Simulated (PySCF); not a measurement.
# C5H6F2: core binding energies at several levels of theory, part 4 of 4

PySCF 2.14.0. Atoms count from 0. The steps go on from the part before.

### 10 Core holes by ΔSCF: SCAN, non-relativistic

The job: settings as JSON, then the geometry in Å.

```
{"job": {"kind": "xps", "x2c": false}, "charge": 0, "multiplicity": 1}
C      2.045641    -0.289325    -1.293572
C      1.262302    -0.509056    -0.271602
C      0.473138    -0.728914     0.748369
C     -0.888271    -0.114836     0.926311
C     -1.348278     0.828739    -0.150976
F     -0.900984     0.533546     2.126863
F     -1.792073    -1.130080     1.049984
H      2.774024     0.528391    -1.283162
H      1.999038    -0.919176    -2.188113
H      0.781542    -1.401339     1.557667
H     -0.670736     1.689396    -0.216419
H     -2.357948     1.177189     0.103638
H     -1.373751     0.316752    -1.121234
```

With the program's defaults for keys left out, this is: delta-SCF UKS SCAN, pcX-2 on the ionised atom, pcseg-1 elsewhere, non-relativistic.

Standard output:

```text
ground state, core basis on atom 0 (C), 159 functions
  cycle   1  E = -393.47732043  |g| = 7.08e-01
  cycle   2  E = -393.37081716  |g| = 1.07e+00
  cycle   3  E = -393.57015576  |g| = 1.53e-01
  cycle   4  E = -393.57532107  |g| = 4.60e-02
  cycle   5  E = -393.57569747  |g| = 2.92e-02
  cycle   6  E = -393.57592446  |g| = 3.72e-03
  cycle   7  E = -393.57592688  |g| = 1.72e-03
  cycle   8  E = -393.57592707  |g| = 2.79e-04
  E(ground) = -393.57816230 Eh
hole in C 1s of atom 0
  cycle   1  E = -382.30883387  |g| = 1.50e+00
  cycle   2  E = -380.80491472  |g| = 2.11e+00
  cycle   3  E = -382.53230522  |g| = 7.80e-01
  cycle   4  E = -382.79310059  |g| = 4.31e-01
  cycle   5  E = -382.87681823  |g| = 1.40e-01
  cycle   6  E = -382.88431924  |g| = 4.53e-02
  cycle   7  E = -382.88513725  |g| = 1.68e-02
  cycle   8  E = -382.88525404  |g| = 7.62e-03
  cycle   9  E = -382.88531444  |g| = 3.51e-03
  cycle  10  E = -382.88535212  |g| = 3.01e-03
  cycle  11  E = -382.88538839  |g| = 2.39e-03
  cycle  12  E = -382.88542829  |g| = 1.60e-03
  cycle  13  E = -382.88544957  |g| = 1.15e-03
  cycle  14  E = -382.88545148  |g| = 7.49e-04
  cycle  15  E = -382.88545104  |g| = 2.90e-04
  E(ion) = -382.88782502 Eh   <S^2> = 0.7937   hole on atom = 1.000   binding energy = 290.899 eV
ground state, core basis on atom 1 (C), 159 functions
  cycle   1  E = -393.57771269  |g| = 4.61e-02
  cycle   2  E = -393.57710841  |g| = 5.61e-02
  cycle   3  E = -393.57778718  |g| = 2.22e-02
  cycle   4  E = -393.57790911  |g| = 5.51e-03
  cycle   5  E = -393.57791716  |g| = 1.06e-03
  cycle   6  E = -393.57791615  |g| = 2.97e-04
  E(ground) = -393.58112726 Eh
hole in C 1s of atom 1
  cycle   1  E = -382.29583616  |g| = 1.51e+00
  cycle   2  E = -380.62596440  |g| = 2.32e+00
  cycle   3  E = -382.69573984  |g| = 6.43e-01
  cycle   4  E = -382.79778220  |g| = 4.26e-01
  cycle   5  E = -382.86441010  |g| = 1.88e-01
  cycle   6  E = -382.88131746  |g| = 6.90e-02
  cycle   7  E = -382.88375677  |g| = 2.36e-02
  cycle   8  E = -382.88422801  |g| = 1.07e-02
  cycle   9  E = -382.88453099  |g| = 7.64e-03
  cycle  10  E = -382.88479039  |g| = 5.30e-03
  cycle  11  E = -382.88484495  |g| = 2.89e-03
  cycle  12  E = -382.88486488  |g| = 1.98e-03
  cycle  13  E = -382.88486994  |g| = 1.32e-03
  cycle  14  E = -382.88487136  |g| = 5.67e-04
  cycle  15  E = -382.88487227  |g| = 3.13e-04
  E(ion) = -382.88725960 Eh   <S^2> = 0.8918   hole on atom = 1.000   binding energy = 290.995 eV
ground state, core basis on atom 2 (C), 159 functions
  cycle   1  E = -393.57762345  |g| = 4.70e-02
  cycle   2  E = -393.57696258  |g| = 5.82e-02
  cycle   3  E = -393.57771627  |g| = 2.15e-02
  cycle   4  E = -393.57783224  |g| = 4.99e-03
  cycle   5  E = -393.57783695  |g| = 9.95e-04
  cycle   6  E = -393.57783955  |g| = 3.75e-04
  E(ground) = -393.58062117 Eh
hole in C 1s of atom 2
  cycle   1  E = -382.30941433  |g| = 1.51e+00
  cycle   2  E = -381.19642194  |g| = 2.05e+00
  cycle   3  E = -382.68936624  |g| = 6.12e-01
  cycle   4  E = -382.80056720  |g| = 3.94e-01
  cycle   5  E = -382.87885509  |g| = 1.26e-01
  cycle   6  E = -382.88556800  |g| = 3.88e-02
  cycle   7  E = -382.88637845  |g| = 1.03e-02
  cycle   8  E = -382.88645282  |g| = 6.35e-03
  cycle   9  E = -382.88649592  |g| = 3.82e-03
  cycle  10  E = -382.88652372  |g| = 2.81e-03
  cycle  11  E = -382.88655736  |g| = 2.01e-03
  cycle  12  E = -382.88658497  |g| = 1.52e-03
  cycle  13  E = -382.88660532  |g| = 1.07e-03
  cycle  14  E = -382.88661657  |g| = 8.41e-04
  cycle  15  E = -382.88661767  |g| = 4.59e-04
  E(ion) = -382.88943205 Eh   <S^2> = 0.7984   hole on atom = 1.000   binding energy = 290.922 eV
ground state, core basis on atom 3 (C), 159 functions
  cycle   1  E = -393.58421406  |g| = 4.58e-02
  cycle   2  E = -393.58387236  |g| = 4.46e-02
  cycle   3  E = -393.58416191  |g| = 2.75e-02
  cycle   4  E = -393.58435242  |g| = 5.61e-03
  cycle   5  E = -393.58435829  |g| = 1.36e-03
  cycle   6  E = -393.58436030  |g| = 3.76e-04
  E(ground) = -393.58575504 Eh
hole in C 1s of atom 3
  cycle   1  E = -382.17236924  |g| = 1.51e+00
  cycle   2  E = -376.51691948  |g| = 3.44e+00
  cycle   3  E = -381.97548273  |g| = 1.24e+00
  cycle   4  E = -382.63105922  |g| = 5.22e-01
  cycle   5  E = -382.71229759  |g| = 2.01e-01
  cycle   6  E = -382.72627651  |g| = 6.16e-02
  cycle   7  E = -382.72791907  |g| = 2.33e-02
  cycle   8  E = -382.72816121  |g| = 9.34e-03
  cycle   9  E = -382.72820978  |g| = 4.60e-03
  cycle  10  E = -382.72822386  |g| = 2.50e-03
  cycle  11  E = -382.72823395  |g| = 1.40e-03
  cycle  12  E = -382.72823957  |g| = 1.04e-03
  cycle  13  E = -382.72824547  |g| = 7.87e-04
  cycle  14  E = -382.72824981  |g| = 5.82e-04
  cycle  15  E = -382.72825378  |g| = 5.51e-04
  cycle  16  E = -382.72825380  |g| = 2.93e-04
  E(ion) = -382.73190711 Eh   <S^2> = 0.7775   hole on atom = 1.000   binding energy = 295.348 eV
ground state, core basis on atom 4 (C), 159 functions
  cycle   1  E = -393.57414416  |g| = 4.23e-02
  cycle   2  E = -393.57408625  |g| = 2.50e-02
  cycle   3  E = -393.57413446  |g| = 2.00e-02
  cycle   4  E = -393.57422532  |g| = 7.14e-03
  cycle   5  E = -393.57423845  |g| = 8.29e-04
  cycle   6  E = -393.57423917  |g| = 3.91e-04
  E(ground) = -393.57658684 Eh
hole in C 1s of atom 4
  cycle   1  E = -382.32379228  |g| = 1.50e+00
  cycle   2  E = -381.70591355  |g| = 1.78e+00
  cycle   3  E = -382.81783663  |g| = 3.88e-01
  cycle   4  E = -382.84552042  |g| = 2.84e-01
  cycle   5  E = -382.87361108  |g| = 5.73e-02
  cycle   6  E = -382.87444148  |g| = 3.65e-02
  cycle   7  E = -382.87517611  |g| = 8.93e-03
  cycle   8  E = -382.87521642  |g| = 3.56e-03
  cycle   9  E = -382.87522534  |g| = 9.83e-04
  cycle  10  E = -382.87522497  |g| = 6.18e-04
  cycle  11  E = -382.87522514  |g| = 1.84e-04
  E(ion) = -382.87769900 Eh   <S^2> = 0.7672   hole on atom = 1.000   binding energy = 291.132 eV
ground state, core basis on atom 5 (F), 159 functions
  cycle   1  E = -393.61519373  |g| = 6.07e-02
  cycle   2  E = -393.61501083  |g| = 4.46e-02
  cycle   3  E = -393.61515473  |g| = 3.29e-02
  cycle   4  E = -393.61531761  |g| = 6.57e-03
  cycle   5  E = -393.61532744  |g| = 1.75e-03
  cycle   6  E = -393.61532903  |g| = 5.33e-04
  cycle   7  E = -393.61532913  |g| = 8.48e-05
  E(ground) = -393.61918914 Eh
hole in F 1s of atom 5
  cycle   1  E = -367.28316059  |g| = 2.58e+00
  cycle   2  E = -366.54637282  |g| = 2.42e+00
  cycle   3  E = -367.73522455  |g| = 9.04e-01
  cycle   4  E = -368.02018677  |g| = 5.48e-01
  cycle   5  E = -368.16449598  |g| = 1.52e-01
  cycle   6  E = -368.17410142  |g| = 7.83e-02
  cycle   7  E = -368.17691416  |g| = 3.36e-02
  cycle   8  E = -368.17750817  |g| = 4.91e-03
  cycle   9  E = -368.17751611  |g| = 2.83e-03
  cycle  10  E = -368.17752048  |g| = 1.02e-03
  cycle  11  E = -368.17751949  |g| = 2.74e-04
  E(ion) = -368.18830615 Eh   <S^2> = 0.7571   hole on atom = 1.000   binding energy = 692.010 eV
```

Run time: 51 s. Hardware: 1 thread of Arm Neoverse V1, shared host; peak memory 0.62 GiB.

The holes in one table. −ε is the ground-state orbital energy:

```tsv
hole	stands for	environment	ΔSCF (eV)	−ε (eV)	⟨S²⟩
C1s on C0	C0	terminal carbon of a cumulated C=C=C unit	290.90	274.3	0.794
C1s on C1	C1	central carbon of an allene	290.99 (doubtful)	274.7	0.892
C1s on C2	C2	terminal carbon of a cumulated C=C=C unit	290.92	274.3	0.798
C1s on C3	C3	allylic fully substituted sp3 carbon bonded to 2 F	295.35	278.2	0.778
C1s on C4	C4	methyl carbon	291.13	273.8	0.767
F1s on F5	F5, F6	fluorine of a CF2 group	692.01	666.2	0.757
```

Each hole run stands for the others of its class of like atoms.

Doubtful: the ion did not converge, its hole moved, or its ⟨S²⟩ is well above 0.75.

### 11 Results

This closing draws on all 4 parts.

```
                                                                      quantity                                                     value
                                          rotational constants (main isotopes)                                      4.85, 1.62, 1.58 GHz
                  C1s binding energies, SCAN/pcX-2 (standing for 4 of 5 atoms)             C3 295.45, C4 291.23, C2 291.03, C0 291.00 eV
                                              F1s binding energies, SCAN/pcX-2                                              F5 692.65 eV
                                             C1s binding energies, B3LYP/pcX-2  C3 295.55, C4 291.34, C1 291.26, C0 291.15, C2 291.15 eV
                                             F1s binding energies, B3LYP/pcX-2                                              F5 692.34 eV
                                              C1s binding energies, PBE0/pcX-2  C3 295.05, C4 290.77, C1 290.74, C2 290.61, C0 290.60 eV
                                              F1s binding energies, PBE0/pcX-2                                              F5 691.77 eV
                                               C1s binding energies, PBE/pcX-2  C3 294.38, C4 290.33, C1 290.28, C2 290.17, C0 290.15 eV
                                               F1s binding energies, PBE/pcX-2                                              F5 691.46 eV
                    C1s binding energies, HF/pcX-2 (standing for 1 of 5 atoms)                                              C4 291.25 eV
                                                F1s binding energies, HF/pcX-2                                              F5 691.90 eV
                  C1s binding energies, SCAN/pcX-1 (standing for 4 of 5 atoms)             C3 295.44, C4 291.24, C2 291.07, C0 291.05 eV
                                              F1s binding energies, SCAN/pcX-1                                              F5 692.80 eV
              C1s binding energies, SCAN/def2-TZVP (standing for 4 of 5 atoms)             C3 295.76, C4 291.62, C2 291.44, C0 291.42 eV
                                          F1s binding energies, SCAN/def2-TZVP                                              F5 693.37 eV
C1s binding energies, SCAN/pcX-2, non-relativistic (standing for 4 of 5 atoms)             C3 295.35, C4 291.13, C2 290.92, C0 290.90 eV
                            F1s binding energies, SCAN/pcX-2, non-relativistic                                              F5 692.01 eV
```

**Reading.** Single values in the summary come from the first sound run of each kind (SCAN/pcX-2), which need not be the best level. The start of the PBE0/def2-SVP relaxation was shaken at random by about 0.01 Å, so part of the energy gained, and of the first lengths quoted, undoes that. Relaxing lowered the energy by 0.152 eV in 11 steps; the close pair that moved most is C0–H8, from 1.046 to 1.095 Å. At SCAN/pcX-2: The C1s levels kept as sound span 4.44 eV, from C0 (terminal carbon of a cumulated C=C=C unit) up to C3 (allylic fully substituted sp3 carbon bonded to 2 F). Only 4 of the 5 C atoms are covered by sound results. At B3LYP/pcX-2: C3 (allylic fully substituted sp3 carbon bonded to 2 F) binds its C1s electron 4.40 eV more tightly than C2 (terminal carbon of a cumulated C=C=C unit). At PBE0/pcX-2: The C1s levels kept as sound span 4.45 eV, from C0 (terminal carbon of a cumulated C=C=C unit) up to C3 (allylic fully substituted sp3 carbon bonded to 2 F). At PBE/pcX-2: C3 (allylic fully substituted sp3 carbon bonded to 2 F) binds its C1s electron 4.24 eV more tightly than C0 (terminal carbon of a cumulated C=C=C unit). At SCAN/pcX-1: C3 (allylic fully substituted sp3 carbon bonded to 2 F) binds its C1s electron 4.38 eV more tightly than C0 (terminal carbon of a cumulated C=C=C unit). At SCAN/def2-TZVP: The C1s levels kept as sound span 4.34 eV, from C0 (terminal carbon of a cumulated C=C=C unit) up to C3 (allylic fully substituted sp3 carbon bonded to 2 F). At SCAN/pcX-2, non-relativistic: C3 (allylic fully substituted sp3 carbon bonded to 2 F) binds its C1s electron 4.45 eV more tightly than C0 (terminal carbon of a cumulated C=C=C unit).
